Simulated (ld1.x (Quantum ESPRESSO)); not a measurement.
# Pseudopotential generation for strontium: PAW, LDA (PW92)

Task: generate the file, and judge it by its errors in other configurations, its logarithmic derivatives, its ghosts and its cutoff.

The numbers are computed with ld1.x (Quantum ESPRESSO) 7.5 (LDA (PW92), scalar-relativistic, spin-unpolarised reference atom).

## Step 1: The atom and the settings

The settings as typed:

| Property | Result |
| --- | --- |
| element | strontium (Sr, Z = 38) |
| type | PAW |
| frozen core | [Ar] 3d10 |
| valence charge | 10 |
| reference configuration | 4s2 4p6 4d0 5s1.5 5p0.5 |
| partial waves | 4s (bound): rcut 1.85, rcutus 2.35 bohr; 5s (bound): rcut 1.85, rcutus 2.35 bohr; 4p (bound): rcut 2.70, rcutus 3.20 bohr; 5p (bound): rcut 2.70, rcutus 3.20 bohr; 4d (bound, empty): rcut 2.00, rcutus 2.40 bohr; 4d channel at 0.75 Ry: rcut 2.00, rcutus 2.40 bohr |
| local potential | all-electron potential smoothed inside 2.05 bohr (lloc = -1) |
| core correction | not asked for |
| augmentation charge | BG, radius 1.70 bohr |

## Step 2: Generation

Input file Sr.in:

```
 &input
   title='Sr', zed=38., rel=1, dft='PW', iswitch=3,
   config='[Kr] 4d0 5s1.5 5p0.5',
   nld=3, rlderiv=3.50, eminld=-5.0, emaxld=5.0, deld=0.02
 /
 &inputp
   pseudotype=3, lpaw=.true., tm=.true., lloc=-1, rcloc=2.05,
   nlcc=.false.,
   which_augfun='BG', rmatch_augfun=1.70,
   file_pseudopw='Sr.UPF', file_wfcaegen='ae.wfc', file_wfcncgen='nc.wfc', file_beta='beta', file_chi='chi', file_wfcusgen='us.wfc'
 /
6
4S  1  0   2.00   0.00  1.85  2.35  0.0
5S  2  0   1.50   0.00  1.85  2.35  0.0
4P  2  1   6.00   0.00  2.70  3.20  0.0
5P  3  1   0.50   0.00  2.70  3.20  0.0
4D  3  2   0.00   0.00  2.00  2.40  0.0
4D  3  2   0.00   0.75  2.00  2.40  0.0
 &test
   configts(1)='4s2 4p6 4d0 5s1.5 5p0.5'
 /
```

Launch:

```bash
$ ld1.x < Sr.in > Sr.out
```

What the program wrote to Sr.out (without the banner and most projector matrices):

```text
     Program LD1 v.7.5
     --------------------------- All-electron run ----------------------------

     Sr
     scalar relativistic calculation

     atomic number is 38.00
     dft =PW   lsd =0 sic =0 latt =0  beta=0.20 tr2=1.0E-14
     Exchange-correlation= PW
                           (   1   4   0   0   0   0   0)
     mesh =1221 r(mesh) = 100.72700 a.u. xmin = -7.00 dx = 0.01250
     1 Ry =  13.60569312 eV, c = 137.03599908

     n l     nl                  e(Ry)          e(Ha)          e(eV)
     1 0     1S 1( 2.00)     -1169.6278      -584.8139    -15913.5970
     2 0     2S 1( 2.00)      -158.4516       -79.2258     -2155.8433
     2 1     2P 1( 6.00)      -140.9208       -70.4604     -1917.3249
     3 0     3S 1( 2.00)       -24.5044       -12.2522      -333.3988
     3 1     3P 1( 6.00)       -18.8481        -9.4240      -256.4414
     4 0     4S 1( 2.00)        -3.0576        -1.5288       -41.6012
     4 1     4P 1( 6.00)        -1.7293        -0.8647       -23.5283
     3 2     3D 1(10.00)        -9.4760        -4.7380      -128.9270
     4 2     4D 1( 0.00)        -0.1379        -0.0689        -1.8757
     5 0     5S 1( 1.50)        -0.2942        -0.1471        -4.0023
     5 1     5P 1( 0.50)        -0.1187        -0.0593        -1.6149

     final scf error:  7.6E-15 reached in  29 iterations

     Etot =   -6351.545120 Ry,   -3175.772560 Ha,  -86417.173758 eV

     Ekin =    6511.335194 Ry,    3255.667597 Ha,   88591.228472 eV
     Encl =  -15302.358944 Ry,   -7651.179472 Ha, -208199.199852 eV
     Eh   =    2641.824719 Ry,    1320.912360 Ha,   35943.856416 eV
     Exc  =    -202.346089 Ry,    -101.173045 Ha,   -2753.058795 eV

     normalization and overlap integrals

     s(1S/1S) =  1.000000  <r> =   0.0392  <r2> =    0.0021  r(max) =   0.0257
     s(2S/2S) =  1.000000  <r> =   0.1727  <r2> =    0.0352  r(max) =   0.1459
     s(2P/2P) =  1.000000  <r> =   0.1505  <r2> =    0.0277  r(max) =   0.1165
     s(3S/3S) =  1.000000  <r> =   0.4931  <r2> =    0.2792  r(max) =   0.4382
     s(3P/3P) =  1.000000  <r> =   0.4992  <r2> =    0.2911  r(max) =   0.4328
     s(4S/4S) =  1.000000  <r> =   1.3551  <r2> =    2.0901  r(max) =   1.1911
     s(4P/4P) =  1.000000  <r> =   1.5670  <r2> =    2.8353  r(max) =   1.3164
     s(3D/3D) =  1.000000  <r> =   0.4986  <r2> =    0.3033  r(max) =   0.3772
     s(4D/4D) =  1.000000  <r> =   3.3034  <r2> =   14.0211  r(max) =   2.1168
     s(5S/5S) =  1.000000  <r> =   4.2216  <r2> =   20.3369  r(max) =   3.5784
     s(5P/5P) =  1.000000  <r> =   5.7652  <r2> =   38.2299  r(max) =   4.7703

     ------------------------ End of All-electron run ------------------------

     --------------------- Generating PAW atomic setup --------------------

      Generating local potential from pseudized AE potential:
      Matching radius rcloc =   2.0500

      Local pseudo, rcloc= 2.039 Estimated cut-off energy=     5.92 Ry

      Computing core charge for PAW:

       r > 0.88 : true rho core
       r < 0.88 : rho core = a sin(br)/r    a=  15.88  b=   3.06

      Integrated core pseudo-charge :   5.86
      Wfc-us  4S rcutus= 2.369  Estimated cut-off energy=     9.90 Ry
      Wfc-us  5S rcutus= 2.369  Estimated cut-off energy=    20.31 Ry
      Wfc-us  4P rcutus= 3.198  Estimated cut-off energy=     8.62 Ry
      Wfc-us  5P rcutus= 3.198  Estimated cut-off energy=    16.30 Ry
      Wfc-us  4D rcutus= 2.429  Estimated cut-off energy=    18.96 Ry
      Wfc-us  4D rcutus= 2.429  Estimated cut-off energy=    22.59 Ry

     Required augmentation: BG   radius:    1.700000
     Message from routine us2paw:
     WARNING: using Bloechl style augmentation functions is not a good idea, as analytical overlap are not implemented in pwscf: use BESSEL or GAUSS instead.
     Message from routine us2paw:
     WARNING: using Bloechl style augmentation functions is not a good idea, as analytical overlap are not implemented in pwscf: use BESSEL or GAUSS instead.
     Message from routine us2paw:
     WARNING: using Bloechl style augmentation functions is not a good idea, as analytical overlap are not implemented in pwscf: use BESSEL or GAUSS instead.
     Message from routine us2paw:
     WARNING: using Bloechl style augmentation functions is not a good idea, as analytical overlap are not implemented in pwscf: use BESSEL or GAUSS instead.
     [... 1 repeated line left out ...]
     WARNING: using Bloechl style augmentation functions is not a good idea, as analytical overlap are not implemented in pwscf: use BESSEL or GAUSS instead.
     [... 1 repeated line left out ...]
     WARNING: using Bloechl style augmentation functions is not a good idea, as analytical overlap are not implemented in pwscf: use BESSEL or GAUSS instead.
     [... 1 repeated line left out ...]
     WARNING: using Bloechl style augmentation functions is not a good idea, as analytical overlap are not implemented in pwscf: use BESSEL or GAUSS instead.
     [... 1 repeated line left out ...]
     WARNING: using Bloechl style augmentation functions is not a good idea, as analytical overlap are not implemented in pwscf: use BESSEL or GAUSS instead.
     [... 1 repeated line left out ...]
     WARNING: using Bloechl style augmentation functions is not a good idea, as analytical overlap are not implemented in pwscf: use BESSEL or GAUSS instead.
     [... 1 repeated line left out ...]
     WARNING: using Bloechl style augmentation functions is not a good idea, as analytical overlap are not implemented in pwscf: use BESSEL or GAUSS instead.
     [... 1 repeated line left out ...]
     WARNING: using Bloechl style augmentation functions is not a good idea, as analytical overlap are not implemented in pwscf: use BESSEL or GAUSS instead.
     [... 1 repeated line left out ...]
     WARNING: using Bloechl style augmentation functions is not a good idea, as analytical overlap are not implemented in pwscf: use BESSEL or GAUSS instead.
     [... 1 repeated line left out ...]
     WARNING: using Bloechl style augmentation functions is not a good idea, as analytical overlap are not implemented in pwscf: use BESSEL or GAUSS instead.
     [... 1 repeated line left out ...]
     WARNING: using Bloechl style augmentation functions is not a good idea, as analytical overlap are not implemented in pwscf: use BESSEL or GAUSS instead.
     [... 1 repeated line left out ...]
     WARNING: using Bloechl style augmentation functions is not a good idea, as analytical overlap are not implemented in pwscf: use BESSEL or GAUSS instead.
     [... 1 repeated line left out ...]
     WARNING: using Bloechl style augmentation functions is not a good idea, as analytical overlap are not implemented in pwscf: use BESSEL or GAUSS instead.
     [... 1 repeated line left out ...]
     WARNING: using Bloechl style augmentation functions is not a good idea, as analytical overlap are not implemented in pwscf: use BESSEL or GAUSS instead.
     [... 1 repeated line left out ...]
     WARNING: using Bloechl style augmentation functions is not a good idea, as analytical overlap are not implemented in pwscf: use BESSEL or GAUSS instead.
     [... 1 repeated line left out ...]
     WARNING: using Bloechl style augmentation functions is not a good idea, as analytical overlap are not implemented in pwscf: use BESSEL or GAUSS instead.
     [... 1 repeated line left out ...]
     WARNING: using Bloechl style augmentation functions is not a good idea, as analytical overlap are not implemented in pwscf: use BESSEL or GAUSS instead.
     [... 1 repeated line left out ...]
     WARNING: using Bloechl style augmentation functions is not a good idea, as analytical overlap are not implemented in pwscf: use BESSEL or GAUSS instead.
     [... 1 repeated line left out ...]
     WARNING: using Bloechl style augmentation functions is not a good idea, as analytical overlap are not implemented in pwscf: use BESSEL or GAUSS instead.
     [... 1 repeated line left out ...]
     WARNING: using Bloechl style augmentation functions is not a good idea, as analytical overlap are not implemented in pwscf: use BESSEL or GAUSS instead.
     [... 1 repeated line left out ...]
     WARNING: using Bloechl style augmentation functions is not a good idea, as analytical overlap are not implemented in pwscf: use BESSEL or GAUSS instead.
     [... 1 repeated line left out ...]
     WARNING: using Bloechl style augmentation functions is not a good idea, as analytical overlap are not implemented in pwscf: use BESSEL or GAUSS instead.
     Gaussians generated with zeta:    10.467128

     Estimated PAW energy = -252.563553 Ryd

     The PAW screened D coefficients
     2.47065     2.10443     0.00000     0.00000     0.00000     0.00000
     2.10443     1.13370     0.00000     0.00000     0.00000     0.00000
     0.00000     0.00000    -1.10705     0.55312     0.00000     0.00000
     0.00000     0.00000     0.55312     0.48073     0.00000     0.00000
     0.00000     0.00000     0.00000     0.00000    -0.03818    -0.02938
     0.00000     0.00000     0.00000     0.00000    -0.02938    -0.00984

     The PAW descreened D coefficients (US)
     0.63723    -2.23838     0.00000     0.00000     0.00000     0.00000
    -2.23838    -2.07857     0.00000     0.00000     0.00000     0.00000
     0.00000     0.00000    10.59638    -3.08270     0.00000     0.00000
     0.00000     0.00000    -3.08270    -6.40047     0.00000     0.00000
     0.00000     0.00000     0.00000     0.00000     0.64707     0.78798
     0.00000     0.00000     0.00000     0.00000     0.78798     0.93755

     ------------------- End of pseudopotential generation -------------------

     [... the all-electron block is printed once more ...]


     Computing logarithmic derivative in   3.51199
     Computing logarithmic derivative in   3.51199
     Computing the partial wave expansion
     R is outside the sphere for l=    0 j= 0.00
     R is outside the sphere for l=    0 j= 0.00
     R is outside the sphere for l=    1 j= 0.00
     R is outside the sphere for l=    1 j= 0.00
     R is outside the sphere for l=    2 j= 0.00
     R is outside the sphere for l=    2 j= 0.00

     ---------------------- Testing the pseudopotential ----------------------

     Sr
     scalar relativistic calculation

     atomic number is 38.00   valence charge is 10.00
     dft = SLA  PW   NOGX NOGC   lsd =0 sic =0 latt =0  beta=0.20 tr2=1.0E-14
     mesh =1221 r(mesh) = 100.72700 xmin = -7.00 dx = 0.01250

     n l     nl             e AE (Ry)        e PS (Ry)    De AE-PS (Ry)
     1 0     4S   1( 2.00)       -3.05763       -3.05796        0.00033
     2 1     4P   1( 6.00)       -1.72930       -1.72964        0.00034
     3 2     4D   1( 0.00)       -0.13786       -0.13795        0.00009
     2 0     5S   1( 1.50)       -0.29416       -0.29417        0.00001
     3 1     5P   1( 0.50)       -0.11870       -0.11868       -0.00002

     eps = 4.5E-15  iter = 28

     Etot =   -6351.545120 Ry,   -3175.772560 Ha,  -86417.173758 eV
     Etotps =  -252.563550 Ry,    -126.281775 Ha,   -3436.302162 eV

     Ekin =      94.772510 Ry,      47.386255 Ha,    1289.445690 eV
     Encl =    -192.094629 Ry,     -96.047315 Ha,   -2613.580576 eV
     Ehrt =      47.103139 Ry,      23.551569 Ha,     640.870849 eV
     Ecxc =    -202.344570 Ry,    -101.172285 Ha,   -2753.038125 eV

     ---------------------- End of pseudopotential test ----------------------
```

It took 3.4 s on 1 thread of Intel Xeon Platinum 8488C, shared host. (Generation and the later configuration tests together.)

Partial waves on a coarse radial grid (AE all-electron, PS pseudo):

```tsv
r (bohr)	5p AE	5p PS
0.160	0.0218	0.0275
0.320	-0.1028	0.1056
0.480	-0.0725	0.2210
0.640	0.0244	0.3548
0.800	0.1137	0.4849
0.960	0.1699	0.5904
1.120	0.1910	0.6549
1.280	0.1834	0.6687
1.440	0.1552	0.6305
1.600	0.1136	0.5465
1.760	0.0643	0.4292
1.920	0.0114	0.2940
2.080	-0.0420	0.1568
2.240	-0.0939	0.0308
2.400	-0.1433	-0.0757
2.560	-0.1891	-0.1591
2.720	-0.2312	-0.2214
2.880	-0.2693	-0.2674
3.040	-0.3034	-0.3033
3.200	-0.3335	-0.3335
3.360	-0.3598	-0.3598
3.520	-0.3825	-0.3825
3.680	-0.4017	-0.4017
3.840	-0.4177	-0.4177
4.000	-0.4307	-0.4307
4.160	-0.4408	-0.4408
```

## Step 3: Transferability test

Input file Sr.test.in:

```
 &input
   title='Sr', zed=38., rel=1, dft='PW', iswitch=2,
   config='[Kr] 4d0 5s1.5 5p0.5'
 /
 &test
   file_pseudo='Sr.UPF', nconf=10,
   configts(1)='4s2 4p6 4d0 5s1.5 5p0.5',
   configts(2)='4s2 4p6 4d0 5s2 5p0',
   configts(3)='4s2 4p6 4d0 5s1 5p0',
   configts(4)='4s2 4p6 4d0 5s0 5p0',
   configts(5)='4s2 4p6 4d1 5s0 5p0',
   configts(6)='4s2 4p6 4d0 5s1.5 5p0',
   configts(7)='4s2 4p6 4d0.5 5s1.5 5p0',
   configts(8)='4s2 4p5 4d0 5s2 5p0',
   configts(9)='4s2 4p6 4d0 5s1.5 5p0.5', lsdts(9)=1,
   configts(10)='4s2 4p6 4d0 5s1 5p0', lsdts(10)=1
 /
```

Launch:

```bash
$ ld1.x < Sr.test.in > Sr.test.out
```

Sr.test.out, the pseudopotential blocks:

```text
     ---------------------- Testing the pseudopotential ----------------------

     Sr
     scalar relativistic calculation

     atomic number is 38.00   valence charge is 10.00
     dft =SLA  PW   NOGX NOGC   lsd =0 sic =0 latt =0  beta=0.20 tr2=1.0E-14
     mesh =1221 r(mesh) = 100.72700 xmin = -7.00 dx = 0.01250

     n l     nl             e AE (Ry)        e PS (Ry)    De AE-PS (Ry)
     1 0     4S   1( 2.00)       -3.05763       -3.05796        0.00033
     2 1     4P   1( 6.00)       -1.72930       -1.72964        0.00034
     3 2     4D   1( 0.00)       -0.13786       -0.13795        0.00009
     2 0     5S   1( 1.50)       -0.29416       -0.29417        0.00001
     3 1     5P   1( 0.50)       -0.11870       -0.11868       -0.00002

     eps = 5.3E-15  iter = 34

     Etot =   -6351.545120 Ry,   -3175.772560 Ha,  -86417.173758 eV
     Etotps =  -252.563552 Ry,    -126.281776 Ha,   -3436.302183 eV

     Ekin =      94.772360 Ry,      47.386180 Ha,    1289.443648 eV
     Encl =    -192.094471 Ry,     -96.047235 Ha,   -2613.578422 eV
     Ehrt =      47.103118 Ry,      23.551559 Ha,     640.870573 eV
     Ecxc =    -202.344560 Ry,    -101.172280 Ha,   -2753.037983 eV

     ---------------------- End of pseudopotential test ----------------------
```

9 tests gave no usable energy difference (4s2 4p6 4d0 5s2 5p0; 4s2 4p6 4d0 5s1 5p0; 4s2 4p6 4d0 5s0 5p0; 4s2 4p6 4d1 5s0 5p0; others); the test run stopped with "negative rho".

## Step 4: Does it scatter like the atom?

Taken from the files of the generation run. The phase is arctan(r·u′/u) with u = r·R, unwrapped, with energies in Ry. A pole is an energy at which the radial function vanishes at the test radius. The pseudo phase is shifted by a multiple of π to meet the all-electron one at the reference energy. Levels narrower than the energy grid can be missing from the poles. Left out: p, where the overlap operator is not positive , so their phases aren't trusted. The last column is the largest difference on the grid between −1 and +1 Ry.

```tsv
channel	radius (bohr)	reference (Ry)	poles AE	poles PS	window around the reference with phases within 0.05 rad (Ry)	largest difference near zero (rad)
s	3.51	-0.29	-3.04, 1.11	-3.04, 1.12	below 3.0	0.001
d	3.51	-0.14	0.26, 3.48	0.26, 3.01, 4.24	below 2.9	0.001
```

Phases (rad) along the scan:

```tsv
E (Ry)	s AE	s PS	d AE	d PS
-5.00	1.433	1.433	1.442	1.442
-4.48	1.424	1.424	1.434	1.434
-3.96	1.411	1.411	1.425	1.425
-3.44	1.391	1.391	1.414	1.414
-2.92	-1.732	-1.732	1.400	1.400
-2.40	-1.778	-1.778	1.381	1.381
-1.88	-1.820	-1.820	1.354	1.354
-1.36	-1.892	-1.892	1.308	1.308
-0.84	-2.068	-2.068	1.209	1.209
-0.32	-2.939	-2.939	0.612	0.611
0.20	-4.356	-4.356	-1.527	-1.527
0.72	-4.627	-4.627	-1.787	-1.787
1.24	-4.734	-4.733	-2.139	-2.141
1.76	-4.811	-4.809	-3.789	-3.810
2.28	-4.902	-4.897	-4.463	-4.480
2.80	-5.088	-5.065	-4.618	-4.652
3.32	-5.987	-5.777	-4.694	-5.123
3.84	-7.403	-7.316	-4.750	-7.798
4.36	-7.659	-7.629	-4.807	-7.866
4.88	-7.751	-7.732	-4.889	-7.911
```

## Step 5: Cutoff and ghost test in a Bessel basis

This step uses the generator's waves and projectors in a separate script. Basis: spherical Bessel functions vanishing at 20 bohr, q² up to the cutoff; potential fixed at the reference.

No cutoffs are read. The overlap operator is not positive in p (lowest eigenvalue -1.388), so the test is not defined there. The ghost test is not conclusive.

## Step 6: What came out

| quantity | value |
| --- | --- |
| cutoffs | not determined |
| bound ghosts | not determined |
| configuration tests | no usable energy difference |
| largest phase difference near zero energy, channels read | 0.001 rad |
| lowest eigenvalue of the overlap (Bessel basis) | -1.388 (p) |

In words: The overlap operator is not positive definite in p, so a plane-wave run would break down once the basis is large enough. The test run broke off, so later configurations gave nothing; no test gave an energy difference. No cutoffs are read. Ghosts could not be judged. Near zero energy the phases of the channels with partial waves that could be evaluated agree within 0.001 rad.
